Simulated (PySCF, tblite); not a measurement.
# CH₁₂BFN₂OP₂Si₃, a complex of two parts as drawn: infrared bands, NMR shifts, interaction energy and core binding energies, part 4 of 4

tblite 0.8.0 and PySCF 2.14.0. Atoms count from 0, parts from 1. The steps go on from the part before.

## Step 8: Interaction energy: LDA/def2-SVP

What the job is given:

```
{"job": {"kind": "inter", "xc": "LDA", "basis": "def2-SVP", "scf": {"conv": 1e-11}, "grid": 4}, "charge": 0, "multiplicity": 1, "parts": [{"atoms": "0-13", "charge": 0, "multiplicity": 1}, {"atoms": "14-22", "charge": 0, "multiplicity": 1}]}
O     -0.052363     0.036446    -2.263547
C     -1.120718    -0.064164    -1.672829
N     -1.163565    -0.338299    -0.381109
Si    -2.168055     0.200046     0.965980
N     -0.626352     0.249818     1.794308
Si     0.391141    -0.295839     0.490638
P      1.632761     1.063536    -0.766441
H     -2.079857     0.051014    -2.193108
H     -2.787147     1.494696     0.751087
H     -3.010745    -0.908731     1.385445
H     -0.398090     0.532817     2.730590
H      0.883521    -1.661494     0.667581
H      2.255717     0.236997    -1.681253
H      2.761136     1.191541     0.061288
B      1.176218     2.953476    -1.062592
P     -0.519009     3.341526    -1.940651
Si    -0.292081     2.460664    -3.958218
F     -1.670775     1.685275    -4.314763
H      2.091356     3.403840    -1.676783
H      1.142008     3.332026     0.074551
H     -1.291211     2.310606    -1.398358
H     -0.284829     3.575166    -4.905392
H      0.736035     1.488301    -4.313091
```

Level: LDA/def2-SVP interaction energy, counterpoise and uncorrected, gas phase.

The program printed:

```text
part 1, own basis, geometry of the cluster
final grid: 309488 points
cycle   1  E = -1141.4241108705  dE =  1.065e+00  |g| = 9.914e-01  |ddm| = 4.014e+00
cycle   2  E = -1138.7490568165  dE =  2.675e+00  |g| = 3.062e+00  |ddm| = 4.920e+00
cycle   3  E = -1141.4018643435  dE = -2.653e+00  |g| = 9.767e-01  |ddm| = 4.570e+00
cycle   4  E = -1141.6312142510  dE = -2.293e-01  |g| = 1.534e-01  |ddm| = 1.050e+00
cycle   5  E = -1141.6341049907  dE = -2.891e-03  |g| = 1.178e-01  |ddm| = 3.689e-01
cycle   6  E = -1141.6373054772  dE = -3.200e-03  |g| = 4.644e-02  |ddm| = 1.897e-01
cycle   7  E = -1141.6377923736  dE = -4.869e-04  |g| = 1.271e-02  |ddm| = 5.669e-02
cycle   8  E = -1141.6378339682  dE = -4.159e-05  |g| = 2.813e-03  |ddm| = 2.128e-02
cycle   9  E = -1141.6378365143  dE = -2.546e-06  |g| = 5.584e-04  |ddm| = 5.281e-03
cycle  10  E = -1141.6378366046  dE = -9.025e-08  |g| = 1.574e-04  |ddm| = 9.819e-04
cycle  11  E = -1141.6378366125  dE = -7.952e-09  |g| = 5.202e-05  |ddm| = 3.554e-04
cycle  12  E = -1141.6378366134  dE = -8.592e-10  |g| = 9.127e-06  |ddm| = 9.081e-05
cycle  13  E = -1141.6378366134  dE = -1.137e-12  |g| = 1.081e-05  |ddm| = 2.192e-05
cycle  14  E = -1141.6378366134  dE = -2.592e-11  |g| = 2.193e-06  |ddm| = 1.122e-05
cycle  15  E = -1141.6378366134  dE =  3.183e-12  |g| = 6.052e-07  |ddm| = 2.619e-06
converged SCF energy = -1141.6378366134

part 2, own basis, geometry of the cluster
final grid: 193472 points
cycle   1  E = -754.8076058670  dE =  8.076e-02  |g| = 5.688e-01  |ddm| = 2.865e+00
cycle   2  E = -754.5813599939  dE =  2.262e-01  |g| = 1.301e+00  |ddm| = 1.821e+00
cycle   3  E = -754.8689133489  dE = -2.876e-01  |g| = 1.005e-01  |ddm| = 1.330e+00
cycle   4  E = -754.8716103289  dE = -2.697e-03  |g| = 4.902e-02  |ddm| = 2.234e-01
cycle   5  E = -754.8724375450  dE = -8.272e-04  |g| = 1.082e-02  |ddm| = 8.124e-02
cycle   6  E = -754.8724676620  dE = -3.012e-05  |g| = 6.546e-03  |ddm| = 2.276e-02
cycle   7  E = -754.8724845431  dE = -1.688e-05  |g| = 1.399e-03  |ddm| = 9.894e-03
cycle   8  E = -754.8724851896  dE = -6.465e-07  |g| = 3.827e-04  |ddm| = 2.117e-03
cycle   9  E = -754.8724852391  dE = -4.952e-08  |g| = 5.036e-05  |ddm| = 5.693e-04
cycle  10  E = -754.8724852398  dE = -6.720e-10  |g| = 1.579e-05  |ddm| = 9.778e-05
cycle  11  E = -754.8724852399  dE = -9.243e-11  |g| = 4.432e-06  |ddm| = 3.481e-05
cycle  12  E = -754.8724852399  dE = -1.171e-11  |g| = 7.197e-07  |ddm| = 7.505e-06
cycle  13  E = -754.8724852399  dE =  2.160e-12  |g| = 1.639e-07  |ddm| = 1.200e-06
converged SCF energy = -754.8724852399

part 1, own basis, relaxed alone
final grid: 309488 points
cycle   1  E = -1141.4324379949  dE =  1.026e+00  |g| = 1.009e+00  |ddm| = 4.005e+00
cycle   2  E = -1138.8260550265  dE =  2.606e+00  |g| = 2.994e+00  |ddm| = 5.156e+00
cycle   3  E = -1141.4137312737  dE = -2.588e+00  |g| = 9.710e-01  |ddm| = 4.817e+00
cycle   4  E = -1141.6427107401  dE = -2.290e-01  |g| = 1.579e-01  |ddm| = 1.049e+00
cycle   5  E = -1141.6464509306  dE = -3.740e-03  |g| = 1.185e-01  |ddm| = 3.853e-01
cycle   6  E = -1141.6496093289  dE = -3.158e-03  |g| = 4.717e-02  |ddm| = 1.837e-01
cycle   7  E = -1141.6501152484  dE = -5.059e-04  |g| = 1.357e-02  |ddm| = 5.844e-02
cycle   8  E = -1141.6501596144  dE = -4.437e-05  |g| = 3.010e-03  |ddm| = 1.994e-02
cycle   9  E = -1141.6501625476  dE = -2.933e-06  |g| = 6.514e-04  |ddm| = 5.533e-03
cycle  10  E = -1141.6501626670  dE = -1.194e-07  |g| = 2.310e-04  |ddm| = 1.104e-03
cycle  11  E = -1141.6501626837  dE = -1.664e-08  |g| = 6.137e-05  |ddm| = 4.230e-04
cycle  12  E = -1141.6501626838  dE = -1.846e-10  |g| = 5.767e-05  |ddm| = 1.474e-04
cycle  13  E = -1141.6501626848  dE = -9.670e-10  |g| = 5.863e-06  |ddm| = 7.982e-05
cycle  14  E = -1141.6501626848  dE = -3.638e-12  |g| = 1.309e-06  |ddm| = 8.080e-06
converged SCF energy = -1141.6501626848

part 2, own basis, relaxed alone
final grid: 193472 points
cycle   1  E = -754.8237444924  dE =  1.585e-01  |g| = 5.857e-01  |ddm| = 2.913e+00
cycle   2  E = -754.5893289726  dE =  2.344e-01  |g| = 1.289e+00  |ddm| = 1.783e+00
cycle   3  E = -754.8931910075  dE = -3.039e-01  |g| = 1.035e-01  |ddm| = 1.252e+00
cycle   4  E = -754.8952743115  dE = -2.083e-03  |g| = 6.525e-02  |ddm| = 2.290e-01
cycle   5  E = -754.8967048141  dE = -1.431e-03  |g| = 2.238e-02  |ddm| = 1.046e-01
cycle   6  E = -754.8968909343  dE = -1.861e-04  |g| = 5.559e-03  |ddm| = 3.910e-02
cycle   7  E = -754.8969017446  dE = -1.081e-05  |g| = 1.228e-03  |ddm| = 8.736e-03
cycle   8  E = -754.8969022294  dE = -4.848e-07  |g| = 2.911e-04  |ddm| = 1.866e-03
cycle   9  E = -754.8969022561  dE = -2.671e-08  |g| = 4.471e-05  |ddm| = 4.442e-04
cycle  10  E = -754.8969022566  dE = -5.211e-10  |g| = 1.649e-05  |ddm| = 8.899e-05
cycle  11  E = -754.8969022567  dE = -1.121e-10  |g| = 4.081e-06  |ddm| = 3.544e-05
cycle  12  E = -754.8969022567  dE =  0.000e+00  |g| = 6.261e-07  |ddm| = 6.788e-06
converged SCF energy = -754.8969022567

cluster
final grid: 502960 points
cycle   1  E = -1896.5379652471  dE = -1.079e-01  |g| = 3.906e-01  |ddm| = 2.377e+00
cycle   2  E = -1896.4175734832  dE =  1.204e-01  |g| = 6.749e-01  |ddm| = 1.668e+00
cycle   3  E = -1896.5911407685  dE = -1.736e-01  |g| = 8.478e-02  |ddm| = 1.204e+00
cycle   4  E = -1896.5933552496  dE = -2.214e-03  |g| = 3.848e-02  |ddm| = 2.037e-01
cycle   5  E = -1896.5936442408  dE = -2.890e-04  |g| = 2.083e-02  |ddm| = 6.609e-02
cycle   6  E = -1896.5937272515  dE = -8.301e-05  |g| = 9.240e-03  |ddm| = 3.104e-02
cycle   7  E = -1896.5937455022  dE = -1.825e-05  |g| = 2.676e-03  |ddm| = 1.056e-02
cycle   8  E = -1896.5937470276  dE = -1.525e-06  |g| = 6.604e-04  |ddm| = 3.391e-03
cycle   9  E = -1896.5937471254  dE = -9.780e-08  |g| = 2.533e-04  |ddm| = 9.550e-04
cycle  10  E = -1896.5937471390  dE = -1.356e-08  |g| = 5.592e-05  |ddm| = 3.085e-04
cycle  11  E = -1896.5937471395  dE = -5.307e-10  |g| = 3.090e-05  |ddm| = 1.032e-04
cycle  12  E = -1896.5937471398  dE = -2.906e-10  |g| = 8.567e-06  |ddm| = 4.762e-05
cycle  13  E = -1896.5937471398  dE = -2.183e-11  |g| = 3.282e-06  |ddm| = 1.434e-05
cycle  14  E = -1896.5937471398  dE =  3.638e-12  |g| = 1.082e-06  |ddm| = 5.363e-06
converged SCF energy = -1896.5937471398

part 1 in the basis of the cluster
final grid: 502960 points
cycle   1  E = -1141.6442723398  dE = -6.447e-03  |g| = 1.587e-02  |ddm| = 7.118e-01
cycle   2  E = -1141.6440247122  dE =  2.476e-04  |g| = 3.783e-02  |ddm| = 6.036e-02
cycle   3  E = -1141.6443169540  dE = -2.922e-04  |g| = 8.765e-03  |ddm| = 4.267e-02
cycle   4  E = -1141.6443324025  dE = -1.545e-05  |g| = 2.947e-03  |ddm| = 1.046e-02
cycle   5  E = -1141.6443342276  dE = -1.825e-06  |g| = 8.063e-04  |ddm| = 3.134e-03
cycle   6  E = -1141.6443343627  dE = -1.350e-07  |g| = 2.800e-04  |ddm| = 1.006e-03
cycle   7  E = -1141.6443343835  dE = -2.085e-08  |g| = 4.681e-05  |ddm| = 3.648e-04
cycle   8  E = -1141.6443343839  dE = -3.693e-10  |g| = 3.100e-05  |ddm| = 8.190e-05
cycle   9  E = -1141.6443343841  dE = -2.237e-10  |g| = 6.159e-06  |ddm| = 3.881e-05
cycle  10  E = -1141.6443343841  dE = -7.731e-12  |g| = 1.765e-06  |ddm| = 9.257e-06
converged SCF energy = -1141.6443343841

part 2 in the basis of the cluster
final grid: 502960 points
cycle   1  E = -754.8760653106  dE = -3.597e-03  |g| = 1.031e-02  |ddm| = 5.957e-01
cycle   2  E = -754.8760075356  dE =  5.777e-05  |g| = 2.042e-02  |ddm| = 3.310e-02
cycle   3  E = -754.8760861296  dE = -7.859e-05  |g| = 1.721e-03  |ddm| = 2.172e-02
cycle   4  E = -754.8760865832  dE = -4.537e-07  |g| = 1.289e-03  |ddm| = 4.217e-03
cycle   5  E = -754.8760872424  dE = -6.591e-07  |g| = 3.319e-04  |ddm| = 2.420e-03
cycle   6  E = -754.8760872854  dE = -4.302e-08  |g| = 7.308e-05  |ddm| = 6.465e-04
cycle   7  E = -754.8760872875  dE = -2.071e-09  |g| = 1.287e-05  |ddm| = 1.283e-04
cycle   8  E = -754.8760872875  dE = -5.559e-11  |g| = 3.642e-06  |ddm| = 2.503e-05
cycle   9  E = -754.8760872875  dE = -6.025e-12  |g| = 7.425e-07  |ddm| = 7.525e-06
converged SCF energy = -754.8760872875

Interaction energy (kcal/mol)
  counterpoise      -46.012
  uncorrected       -52.368
  dispersion part     0.000
  deformation        23.057
  binding           -22.956

Decomposition of the uncorrected value (kcal/mol)
  electrostatic     -83.359
  Pauli             133.690
  orbital          -102.700
  dispersion          0.000

Charge of each part in the cluster: 0.229 -0.229
```

Wall time 2.6 min (1 thread of Arm Neoverse V1, shared host); peak memory 0.9 GiB.

In short: -46.01 kcal/mol with counterpoise, basis-set superposition error 6.36.

At this geometry P6 and B14 of different parts are bonded (1.97 Å), so this energy is mostly that of cutting a chemical bond between strained fragments, not an intermolecular interaction.

## Step 9: Interaction energy: CAM-B3LYP-D3(BJ)/6-31+G*

Settings changed since step 8:

```diff
@@ -1,2 +1,2 @@
-{"job": {"kind": "inter", "xc": "LDA", "basis": "def2-SVP", "scf": {"conv": 1e-11}, "grid": 4}, "charge": 0, "multiplicity": 1, "parts": [{"atoms": "0-13", "charge": 0, "multiplicity": 1}, {"atoms": "14-22", "charge": 0, "multiplicity": 1}]}
+{"job": {"kind": "inter", "xc": "CAM-B3LYP", "basis": "6-31+G*", "disp": "d3bj"}, "charge": 0, "multiplicity": 1, "parts": [{"atoms": "0-13", "charge": 0, "multiplicity": 1}, {"atoms": "14-22", "charge": 0, "multiplicity": 1}]}
 O     -0.052363     0.036446    -2.263547
```

Method: CAM-B3LYP-D3(BJ)/6-31+G* interaction energy, counterpoise and uncorrected, gas phase.

The program printed:

```text
part 1, own basis, geometry of the cluster
coarse grid: 13512 points
cycle   1  E = -1147.2202393351  dE =  1.309e+00  |g| = 9.174e-01  |ddm| = 4.339e+00
cycle   2  E = -1146.9705073724  dE =  2.497e-01  |g| = 1.484e+00  |ddm| = 3.490e+00
cycle   3  E = -1147.3977864109  dE = -4.273e-01  |g| = 1.956e-01  |ddm| = 2.209e+00
cycle   4  E = -1147.4045525364  dE = -6.766e-03  |g| = 8.060e-02  |ddm| = 3.180e-01
cycle   5  E = -1147.4059277476  dE = -1.375e-03  |g| = 1.075e-02  |ddm| = 1.355e-01
cycle   6  E = -1147.4059670731  dE = -3.933e-05  |g| = 3.196e-03  |ddm| = 3.498e-02
cycle   7  E = -1147.4059711048  dE = -4.032e-06  |g| = 9.355e-04  |ddm| = 1.703e-02
final grid: 117784 points
cycle   8  E = -1147.3141085361  dE = -8.496e-06  |g| = 3.170e-03  |ddm| = 3.410e-02
cycle   9  E = -1147.3141069902  dE =  1.546e-06  |g| = 4.386e-03  |ddm| = 1.003e-02
cycle  10  E = -1147.3141109794  dE = -3.989e-06  |g| = 5.494e-04  |ddm| = 4.798e-03
cycle  11  E = -1147.3141110398  dE = -6.037e-08  |g| = 2.001e-04  |ddm| = 8.372e-04
cycle  12  E = -1147.3141110488  dE = -8.949e-09  |g| = 6.816e-05  |ddm| = 4.853e-04
cycle  13  E = -1147.3141110501  dE = -1.357e-09  |g| = 1.563e-05  |ddm| = 1.894e-04
cycle  14  E = -1147.3141110502  dE = -1.151e-10  |g| = 5.514e-06  |ddm| = 5.168e-05
converged SCF energy = -1147.3141110502

part 2, own basis, geometry of the cluster
coarse grid: 8520 points
cycle   1  E = -758.4698281332  dE =  8.348e-02  |g| = 5.179e-01  |ddm| = 2.560e+00
cycle   2  E = -758.4466818017  dE =  2.315e-02  |g| = 7.073e-01  |ddm| = 8.681e-01
cycle   3  E = -758.5255677458  dE = -7.889e-02  |g| = 3.632e-02  |ddm| = 4.175e-01
cycle   4  E = -758.5259933447  dE = -4.256e-04  |g| = 1.513e-02  |ddm| = 8.398e-02
cycle   5  E = -758.5260815663  dE = -8.822e-05  |g| = 3.318e-03  |ddm| = 3.256e-02
cycle   6  E = -758.5260867106  dE = -5.144e-06  |g| = 1.216e-03  |ddm| = 8.440e-03
final grid: 73528 points
cycle   7  E = -758.4848317156  dE = -3.886e-06  |g| = 1.702e-03  |ddm| = 1.171e-02
cycle   8  E = -758.4848318139  dE = -9.826e-08  |g| = 1.782e-03  |ddm| = 4.401e-03
cycle   9  E = -758.4848326076  dE = -7.938e-07  |g| = 2.119e-04  |ddm| = 1.990e-03
cycle  10  E = -758.4848326172  dE = -9.547e-09  |g| = 6.768e-05  |ddm| = 2.971e-04
cycle  11  E = -758.4848326193  dE = -2.106e-09  |g| = 2.114e-05  |ddm| = 1.701e-04
cycle  12  E = -758.4848326196  dE = -3.080e-10  |g| = 4.638e-06  |ddm| = 5.774e-05
converged SCF energy = -758.4848326196

part 1, own basis, relaxed alone
coarse grid: 13512 points
cycle   1  E = -1147.2362495112  dE =  1.252e+00  |g| = 9.255e-01  |ddm| = 4.571e+00
cycle   2  E = -1147.0017226109  dE =  2.345e-01  |g| = 1.469e+00  |ddm| = 3.589e+00
cycle   3  E = -1147.4164623540  dE = -4.147e-01  |g| = 1.832e-01  |ddm| = 2.416e+00
cycle   4  E = -1147.4223932299  dE = -5.931e-03  |g| = 8.030e-02  |ddm| = 3.192e-01
cycle   5  E = -1147.4237480755  dE = -1.355e-03  |g| = 1.010e-02  |ddm| = 1.293e-01
cycle   6  E = -1147.4237838586  dE = -3.578e-05  |g| = 3.493e-03  |ddm| = 3.881e-02
cycle   7  E = -1147.4237883510  dE = -4.492e-06  |g| = 1.056e-03  |ddm| = 1.903e-02
final grid: 117784 points
cycle   8  E = -1147.3321411626  dE = -7.813e-06  |g| = 3.258e-03  |ddm| = 3.266e-02
cycle   9  E = -1147.3321393674  dE =  1.795e-06  |g| = 4.592e-03  |ddm| = 9.190e-03
cycle  10  E = -1147.3321437247  dE = -4.357e-06  |g| = 5.371e-04  |ddm| = 4.932e-03
cycle  11  E = -1147.3321437804  dE = -5.568e-08  |g| = 2.054e-04  |ddm| = 7.095e-04
cycle  12  E = -1147.3321437896  dE = -9.163e-09  |g| = 6.567e-05  |ddm| = 4.494e-04
cycle  13  E = -1147.3321437909  dE = -1.299e-09  |g| = 1.674e-05  |ddm| = 1.681e-04
cycle  14  E = -1147.3321437910  dE = -1.055e-10  |g| = 5.868e-06  |ddm| = 5.138e-05
converged SCF energy = -1147.3321437910

part 2, own basis, relaxed alone
coarse grid: 8520 points
cycle   1  E = -758.5006528231  dE =  1.813e-01  |g| = 5.126e-01  |ddm| = 2.594e+00
cycle   2  E = -758.4798687442  dE =  2.078e-02  |g| = 6.915e-01  |ddm| = 8.449e-01
cycle   3  E = -758.5548661020  dE = -7.500e-02  |g| = 3.668e-02  |ddm| = 3.982e-01
cycle   4  E = -758.5552680393  dE = -4.019e-04  |g| = 1.477e-02  |ddm| = 8.485e-02
cycle   5  E = -758.5553502558  dE = -8.222e-05  |g| = 2.568e-03  |ddm| = 2.791e-02
cycle   6  E = -758.5553533416  dE = -3.086e-06  |g| = 7.287e-04  |ddm| = 6.013e-03
final grid: 73528 points
cycle   7  E = -758.5129645914  dE = -4.548e-06  |g| = 1.419e-03  |ddm| = 1.302e-02
cycle   8  E = -758.5129646809  dE = -8.949e-08  |g| = 1.559e-03  |ddm| = 3.139e-03
cycle   9  E = -758.5129651244  dE = -4.434e-07  |g| = 1.986e-04  |ddm| = 1.115e-03
cycle  10  E = -758.5129651330  dE = -8.623e-09  |g| = 4.352e-05  |ddm| = 2.475e-04
cycle  11  E = -758.5129651337  dE = -7.024e-10  |g| = 1.423e-05  |ddm| = 1.180e-04
converged SCF energy = -758.5129651337

cluster
final grid: 191312 points
cycle   1  E = -1905.8314016703  dE = -1.304e-01  |g| = 1.878e-01  |ddm| = 3.293e+00
cycle   2  E = -1905.8416573535  dE = -1.026e-02  |g| = 1.391e-01  |ddm| = 1.364e+00
cycle   3  E = -1905.8484178311  dE = -6.760e-03  |g| = 3.035e-02  |ddm| = 4.627e-01
cycle   4  E = -1905.8488808195  dE = -4.630e-04  |g| = 1.935e-02  |ddm| = 1.735e-01
cycle   5  E = -1905.8489678197  dE = -8.700e-05  |g| = 6.123e-03  |ddm| = 5.429e-02
cycle   6  E = -1905.8489785592  dE = -1.074e-05  |g| = 1.676e-03  |ddm| = 2.145e-02
cycle   7  E = -1905.8489794068  dE = -8.475e-07  |g| = 7.325e-04  |ddm| = 8.368e-03
cycle   8  E = -1905.8489795749  dE = -1.682e-07  |g| = 1.587e-04  |ddm| = 5.244e-03
cycle   9  E = -1905.8489795861  dE = -1.116e-08  |g| = 3.860e-05  |ddm| = 1.317e-03
cycle  10  E = -1905.8489795872  dE = -1.131e-09  |g| = 2.110e-05  |ddm| = 4.559e-04
cycle  11  E = -1905.8489795874  dE = -1.432e-10  |g| = 8.531e-06  |ddm| = 7.784e-05
converged SCF energy = -1905.8489795874

part 1 in the basis of the cluster
final grid: 191312 points
cycle   1  E = -1147.3161247411  dE = -2.014e-03  |g| = 6.848e-03  |ddm| = 1.977e+00
cycle   2  E = -1147.3161483177  dE = -2.358e-05  |g| = 1.937e-03  |ddm| = 2.143e-01
cycle   3  E = -1147.3161496451  dE = -1.327e-06  |g| = 1.066e-03  |ddm| = 2.660e-02
cycle   4  E = -1147.3161500031  dE = -3.580e-07  |g| = 4.125e-04  |ddm| = 6.418e-03
cycle   5  E = -1147.3161500362  dE = -3.313e-08  |g| = 1.571e-04  |ddm| = 1.092e-03
cycle   6  E = -1147.3161500424  dE = -6.273e-09  |g| = 3.332e-05  |ddm| = 5.917e-04
cycle   7  E = -1147.3161500431  dE = -6.178e-10  |g| = 1.817e-05  |ddm| = 3.728e-04
converged SCF energy = -1147.3161500431

part 2 in the basis of the cluster
final grid: 191312 points
cycle   1  E = -758.4866148890  dE = -1.782e-03  |g| = 6.616e-03  |ddm| = 1.436e+00
cycle   2  E = -758.4866384973  dE = -2.361e-05  |g| = 2.543e-03  |ddm| = 1.851e-01
cycle   3  E = -758.4866406559  dE = -2.159e-06  |g| = 1.233e-03  |ddm| = 3.721e-02
cycle   4  E = -758.4866412791  dE = -6.232e-07  |g| = 2.916e-04  |ddm| = 9.727e-03
cycle   5  E = -758.4866413130  dE = -3.385e-08  |g| = 5.838e-05  |ddm| = 1.556e-03
cycle   6  E = -758.4866413153  dE = -2.341e-09  |g| = 3.997e-05  |ddm| = 7.351e-04
cycle   7  E = -758.4866413158  dE = -4.666e-10  |g| = 1.021e-05  |ddm| = 1.349e-04
converged SCF energy = -758.4866413158

Interaction energy (kcal/mol)
  counterpoise      -36.414
  uncorrected       -38.829
  dispersion part    -7.431
  deformation        28.844
  binding            -7.570

Decomposition of the uncorrected value (kcal/mol)
  electrostatic     -84.856
  Pauli             146.340
  orbital           -92.881
  dispersion         -7.431

Charge of each part in the cluster: 0.222 -0.222
```

It took 2.8 min on 1 thread of Arm Neoverse V1, shared host; peak memory 1 GiB.

In short: -36.41 kcal/mol with counterpoise, basis-set superposition error 2.41.

At this geometry P6 and B14 of different parts are bonded (1.97 Å), so this energy is mostly that of cutting a chemical bond between strained fragments, not an intermolecular interaction.

## Step 10: Nuclear shieldings: B97-D/pcSseg-0

Settings changed since step 9:

```diff
@@ -1,2 +1,2 @@
-{"job": {"kind": "inter", "xc": "CAM-B3LYP", "basis": "6-31+G*", "disp": "d3bj"}, "charge": 0, "multiplicity": 1, "parts": [{"atoms": "0-13", "charge": 0, "multiplicity": 1}, {"atoms": "14-22", "charge": 0, "multiplicity": 1}]}
+{"job": {"kind": "nmr", "xc": "B97-D", "basis": "pcSseg-0", "pop": false, "scf": {"level_shift": 2.0, "max_cycle": 64}, "iso": false}, "charge": 1, "multiplicity": 1, "parts": [{"atoms": "0-13", "charge": 0, "multiplicity": 1}, {"atoms": "14-22", "charge": 0, "multiplicity": 1}]}
 O     -0.052363     0.036446    -2.263547
```

Level: B97-D/pcSseg-0.

The program printed:

```text
RuntimeError: Electron number 125 and spin 0 are not consistent
Note mol.spin = 2S = Nalpha - Nbeta, not 2S+1
```

It took 0.05 s on 1 thread of Arm Neoverse V1, shared host.

**What went wrong.** Charge and multiplicity don't fit the number of electrons: an even count needs an odd multiplicity, and the reverse. Cure: mend the charge or the multiplicity.

## Step 11: Side by side

Energies in kcal/mol, with wall time:

| run | counterpoise | BSSE | electrostatic | Pauli | orbital | dispersion | time |
| --- | --- | --- | --- | --- | --- | --- | --- |
| PBE0-D3(BJ)/def2-SVP | -40.68 | 5.38 | -80.62 | 138.3 | -96.72 | -7.00 | 2 min |
| B3LYP-D3(BJ)/def2-SVP | -36.72 | 5.67 | -80.29 | 145.6 | -95.35 | -12.31 | 2 min |
| LDA/def2-SVP | -46.01 | 6.36 | -83.36 | 133.7 | -102.7 | – | 2.6 min |
| CAM-B3LYP-D3(BJ)/6-31+G* | -36.41 | 2.41 | -84.86 | 146.3 | -92.88 | -7.43 | 2.8 min |

## Step 12: Results

The summary covers parts 1 to 4.

| quantity | value |
| --- | --- |
| binding energy (GFN2-xTB) | -16.20 kcal/mol |
| strongest single infrared mode (GFN2-xTB) | 1641 cm⁻¹ |
| ¹³C shifts against TMS (PBE0/pcSseg-1) | 177.2 ppm |
| ¹H shifts against TMS (PBE0/pcSseg-1) | 8.29, 6.37, 5.84, 5.78, 5.73, 5.60, 4.74, 3.65, 2.24, 2.06, 0.55, -0.10 ppm |
| ¹⁷O shifts against H2O (PBE0/pcSseg-1) | 449.8 ppm |
| ¹⁵N shifts against NH3 (PBE0/pcSseg-1) | 140.3, 23.9 ppm |
| ²⁹Si shifts against TMS (PBE0/pcSseg-1) | 19.1, -10.7, -21.1 ppm |
| ³¹P shifts against H3PO4 (PBE0/pcSseg-1) | -180.1, -243.1 ppm |
| largest proton shift on binding | H19, -6.29 ppm |
| interaction energy, counterpoise (PBE0-D3(BJ)/def2-SVP) | -40.68 kcal/mol |
| superposition error | 5.38 kcal/mol |
| binding energy (with deformation) | -13.73 kcal/mol |
| ΔG of binding, 298 K, 1 atm (xTB thermal terms) | +3.3 kcal/mol |
| P2p binding energies, SCAN/pcX-2 (standing for 1 of 2 atoms) | P6 137.40 eV |
| B1s binding energies, SCAN/pcX-2 | B14 193.69 eV |
| Si2p binding energies, SCAN/pcX-2 (standing for 1 of 3 atoms) | Si16 106.81 eV |
| range of the interaction energy over the runs of this table | -46.01 to -36.41 kcal/mol |
| runs | 9, of which 1 failed and 0 ended on unsound input |

What this shows: At its xTB geometry the search ends with the contact P6···B14 (bond, 1.97 Å); 4 starts can't prove it the lowest minimum. Further contacts there: Si16···O0 (tetrel bond, 2.97 Å). No mode is imaginary at GFN2-xTB; the softest lies at 35 cm⁻¹. At PBE0/pcSseg-1: The largest span, 586 ppm, is at O0, where the paramagnetic term is -524 ppm. On binding (GIAO PBE0/pcSseg-1 NMR shielding, non-relativistic, gas phase), H19 moves most among the protons, 6.29 ppm upfield. At this geometry P6 and B14 of different parts are bonded (1.97 Å), so this energy is mostly that of cutting a chemical bond between strained fragments, not an intermolecular interaction. The attractive terms split as orbital 52 %, electrostatic 44 %, dispersion 4 %, against 138.3 kcal/mol of Pauli repulsion. With harmonic xTB thermal terms the free energy of binding in the gas phase is about +3.3 kcal/mol; soft modes make that rough. The geometry is that of tight binding, not a minimum at this level, so the binding values are rough. Binding moves the Si2p level of Si16 by -1.54 eV. The interaction energy runs from -46.01 (LDA/def2-SVP) to -36.41 kcal/mol (CAM-B3LYP-D3(BJ)/6-31+G*). Some runs hold a dispersion term and some don't.
